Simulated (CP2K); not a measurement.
# GFN0-xTB run of CH4BNO (SMILES OB1CN1)

Aim: the energy difference between two shapes of CH4BNO at GFN0-xTB, from 2 runs. 

The results are computed with CP2K 2026.2.

3 further runs of the same task are left out: 3 set aside as unsound or not needed.

### Step 1. Starting point

CH4BNO: 8 atoms, total charge 0, spin state singlet. SMILES: `OB1CN1`. The shape is that of a GFN2-xTB optimisation. This is one conformer, not always the lowest.

Bond lengths: O1–B2 1.338 Å, B2–C3 1.551 Å, B2–N4 1.354 Å, C3–N4 1.476 Å, O1–H5 0.956 Å, C3–H6 1.088 Å, C3–H7 1.089 Å, N4–H8 0.999 Å. Some angles: O1–B2–C3 155.9°, O1–B2–N4 143.5°, C3–B2–N4 60.6°, B2–C3–N4 53.1°, B2–N4–C3 66.3°, B2–O1–H5 115.7°, B2–C3–H6 123.0°, B2–C3–H7 123.7°, N4–C3–H6 115.6°, N4–C3–H7 115.1°.

### Step 2. Energy and gradient at GFN0-xTB

File calc.inp:

```
&FORCE_EVAL
   METHOD QUICKSTEP
   &DFT
      CHARGE 0
      MULTIPLICITY 1
      # Quickstep
      &QS
         METHOD XTB
         EPS_DEFAULT 1.0E-10
         &XTB
            GFN_TYPE 0
            CHECK_ATOMIC_CHARGES F
         &END
      &END
      # no periodic images
      &POISSON
         PERIODIC NONE
         POISSON_SOLVER ANALYTIC
      &END
      &SCF
         SCF_GUESS ATOMIC
         EPS_SCF 1.0E-07
         MAX_SCF 150
         ADDED_MOS 2
         &DIAGONALIZATION
            ALGORITHM STANDARD
         &END
         &MIXING
            METHOD DIRECT_P_MIXING
            ALPHA 0.4
         &END
         &SMEAR ON
            METHOD FERMI_DIRAC
            ELECTRONIC_TEMPERATURE [K] 300
         &END
      &END
      &PRINT
         &MOMENTS
            PERIODIC F
            REFERENCE COM
            MAX_MOMENT 1
         &END
         &MO ON
            ENERGIES T
            OCCUPATION_NUMBERS T
            NDIGITS 6
            &EACH
               QS_SCF 0
            &END
            ADD_LAST NUMERIC
         &END
         &HIRSHFELD OFF
         &END
      &END
   &END
   &SUBSYS
      # vacuum box
      &CELL
         ABC [angstrom] 15 15.9 14.9
         PERIODIC NONE
      &END
      &COORD
         O      5.976160     8.958490     6.059080
         B      6.801420     8.246900     6.835650
         C      7.993010     8.020630     7.802860
         N      7.064980     6.996770     7.285320
         H      6.146950     9.898240     6.023490
         H      9.023840     7.936020     7.463890
         H      7.939960     8.192460     8.876510
         H      7.059910     6.001760     7.369830
      &END
   &END
   &PRINT
      &FORCES ON
      &END
   &END
&END

&GLOBAL
   PROJECT_NAME calc
   RUN_TYPE ENERGY_FORCE
   PRINT_LEVEL MEDIUM
&END
```

Started as:

```sh
$ OMP_NUM_THREADS=1 cp2k.psmp -i calc.inp > calc.out 2>&1
```

Standard output:

```text
CP2K| version string:                                       CP2K version 2026.2
[...]
 GLOBAL| Method name                                                        CP2K
[...]
 GLOBAL| Run type                                                   ENERGY_FORCE
[...]
                             - Atoms:                                          8
[...]
                             - Spherical basis functions:                     24
[...]
 Number of electrons:                                                         22
[...]
  Fermi energy:                                                -0.21234687075556
[...]
 TB_DIPOLE| Moment [Debye]         -1.22607212       2.38497773      -1.50021862
 TB_DIPOLE| Derivative [a.u.]       0.00000000       0.00000000       0.00000000
[...]
 ENERGY| Total FORCE_EVAL ( QS ) energy [hartree]            -11.881247469523597
 FORCES| Atomic forces [hartree/bohr]
 FORCES|   Atom     x               y               z               |f|
 FORCES|      1  1.61486843E-02 -6.57088029E-03  1.38405093E-02   2.22601925E-02
 FORCES|      2 -2.41002600E-02  2.60916420E-02 -2.42720043E-02   4.30200710E-02
 FORCES|      3  7.75048132E-03 -3.04724943E-04  5.98743679E-03   9.79858242E-03
 FORCES|      4  3.04908050E-03 -1.89890125E-02  6.70478418E-03   2.03674647E-02
 FORCES|      5 -1.38531545E-03 -2.55399966E-03 -5.72385060E-04   2.96135743E-03
 FORCES|      6 -1.71279308E-03 -1.08871781E-03 -1.57110961E-03   2.56658372E-03
 FORCES|      7 -2.05867309E-03 -1.23917813E-03 -1.05058064E-03   2.62248298E-03
 FORCES|      8  2.30879553E-03  4.65487137E-03  9.33349382E-04   5.27915763E-03
 FORCES| Sum     2.55871713E-17 -1.90819582E-17 -1.78784938E-16
 FORCES| Total atomic force                                       1.81611890E-16
[...]
```

Wall time 0.22 s (1 thread of Arm Neoverse V2, shared host).

### Step 3. The distorted shape

File run.inp:

```
&GLOBAL
 PROJECT_NAME run
 RUN_TYPE ENERGY_FORCE
 PRINT_LEVEL MEDIUM
&END GLOBAL

&FORCE_EVAL
 METHOD Quickstep
 &DFT
  &QS
   METHOD XTB
   EPS_DEFAULT 1.0E-10
   &XTB
    GFN_TYPE 0
    CHECK_ATOMIC_CHARGES F
   &END XTB
  &END QS
  ! no periodic images
  &POISSON
   PERIODIC NONE
   POISSON_SOLVER ANALYTIC
  &END POISSON
  &SCF
   SCF_GUESS ATOMIC
   EPS_SCF 1.0E-07
   MAX_SCF 150
   ADDED_MOS 2
   &DIAGONALIZATION
    ALGORITHM STANDARD
   &END DIAGONALIZATION
   &MIXING
    METHOD DIRECT_P_MIXING
    ALPHA 0.4
   &END MIXING
   &SMEAR ON
    METHOD FERMI_DIRAC
    ELECTRONIC_TEMPERATURE [K] 300
   &END SMEAR
  &END SCF
  ! extra output
  &PRINT
   &MOMENTS
    PERIODIC F
    REFERENCE COM
    MAX_MOMENT 1
   &END MOMENTS
   &MO ON
    ENERGIES T
    OCCUPATION_NUMBERS T
    NDIGITS 6
    &EACH
     QS_SCF 0
    &END EACH
    ADD_LAST NUMERIC
   &END MO
   &HIRSHFELD OFF
   &END HIRSHFELD
  &END PRINT
 &END DFT
 &SUBSYS
  ! vacuum box
  &CELL
   ABC 15 15.9 14.9
   PERIODIC NONE
  &END CELL
  &COORD
   O      5.976160     8.958490     6.059080
   B      6.801420     8.246900     6.835650
   C      8.317851     8.379015     7.984016
   N      7.064980     6.996770     7.285320
   H      6.146950     9.898240     6.023490
   H      9.023840     7.936020     7.463890
   H      7.939960     8.192460     8.876510
   H      7.059910     6.001760     7.369830
  &END COORD
 &END SUBSYS
 &PRINT
  &FORCES ON
  &END FORCES
 &END PRINT
&END FORCE_EVAL
```

Started as:

```sh
$ OMP_NUM_THREADS=1 cp2k.psmp -i run.inp -o run.out
```

Standard output:

```text
CP2K| version string:                                       CP2K version 2026.2
[...]
 GLOBAL| Method name                                                        CP2K
[...]
 GLOBAL| Run type                                                   ENERGY_FORCE
[...]
                             - Atoms:                                          8
[...]
                             - Spherical basis functions:                     24
[...]
 Number of electrons:                                                         22
[...]
  Fermi energy:                                                -0.35948561038151
[...]
 TB_DIPOLE| Moment [Debye]         -1.52719274       3.13112536      -1.89371967
 TB_DIPOLE| Derivative [a.u.]       0.00000000       0.00000000       0.00000000
[...]
 ENERGY| Total FORCE_EVAL ( QS ) energy [hartree]            -11.798258274946440
 FORCES| Atomic forces [hartree/bohr]
 FORCES|   Atom     x               y               z               |f|
 FORCES|      1  3.07705024E-02 -9.42694969E-03  2.61251073E-02   4.14513261E-02
 FORCES|      2 -2.07388522E-02 -3.66680889E-03 -1.66593376E-02   2.68529144E-02
 FORCES|      3 -6.46564187E-02  5.38515795E-02 -5.34667936E-02   9.96952512E-02
 FORCES|      4 -1.22326076E-02  6.24688197E-03 -8.90568182E-03   1.63698318E-02
 FORCES|      5 -3.12811095E-03 -3.63564231E-03 -1.79194795E-03   5.11996588E-03
 FORCES|      6  7.60836763E-02 -3.95365085E-02 -2.84220347E-02   9.03309103E-02
 FORCES|      7 -1.10567271E-02 -1.74004151E-02  8.21208826E-02   8.46691504E-02
 FORCES|      8  4.95853798E-03  1.35678631E-02  9.99805763E-04   1.44801112E-02
 FORCES| Sum     2.77555756E-17 -5.74193471E-16 -2.86446214E-16
 FORCES| Total atomic force                                       6.42277158E-16
[...]
```

It took 0.22 s on 1 thread of Arm Neoverse V2, shared host.

### Step 4. Outcome

At GFN0-xTB:

| quantity | value |
| --- | --- |
| first shape: total energy | -11.88125 Eh |
| first shape: dipole moment (from atomic charges alone) | 3.07 D |
| first shape: HOMO energy | -11.47 eV |
| first shape: LUMO energy | -4.88 eV |
| first shape: HOMO–LUMO gap | 6.59 eV |
| first shape: dispersion energy | -3.61 kJ/mol |
| first shape: largest force on an atom | 2.212 eV/Å |
| distorted shape: total energy | -11.79826 Eh |
| distorted shape: dipole moment (from atomic charges alone) | 3.97 D |
| distorted shape: HOMO energy | -11.22 eV |
| distorted shape: LUMO energy | -8.89 eV |
| distorted shape: HOMO–LUMO gap | 2.33 eV |
| distorted shape: dispersion energy | -3.58 kJ/mol |
| distorted shape: largest force on an atom | 5.127 eV/Å |
| energy change with the atoms displaced | 2.258 eV |

In words: With the atoms displaced the energy rises by 2.26 eV (218 kJ/mol). The first shape isn't relaxed at this level, so the change isn't measured from a minimum. The largest force (first shape) is 2.21 eV/Å: the shape isn't a stationary point for this species at this level. The dipole (first shape) comes from point charges on the atoms alone, without atomic dipoles, so it is partial. The dipole (distorted shape) comes from point charges on the atoms alone, without atomic dipoles, so it is partial.
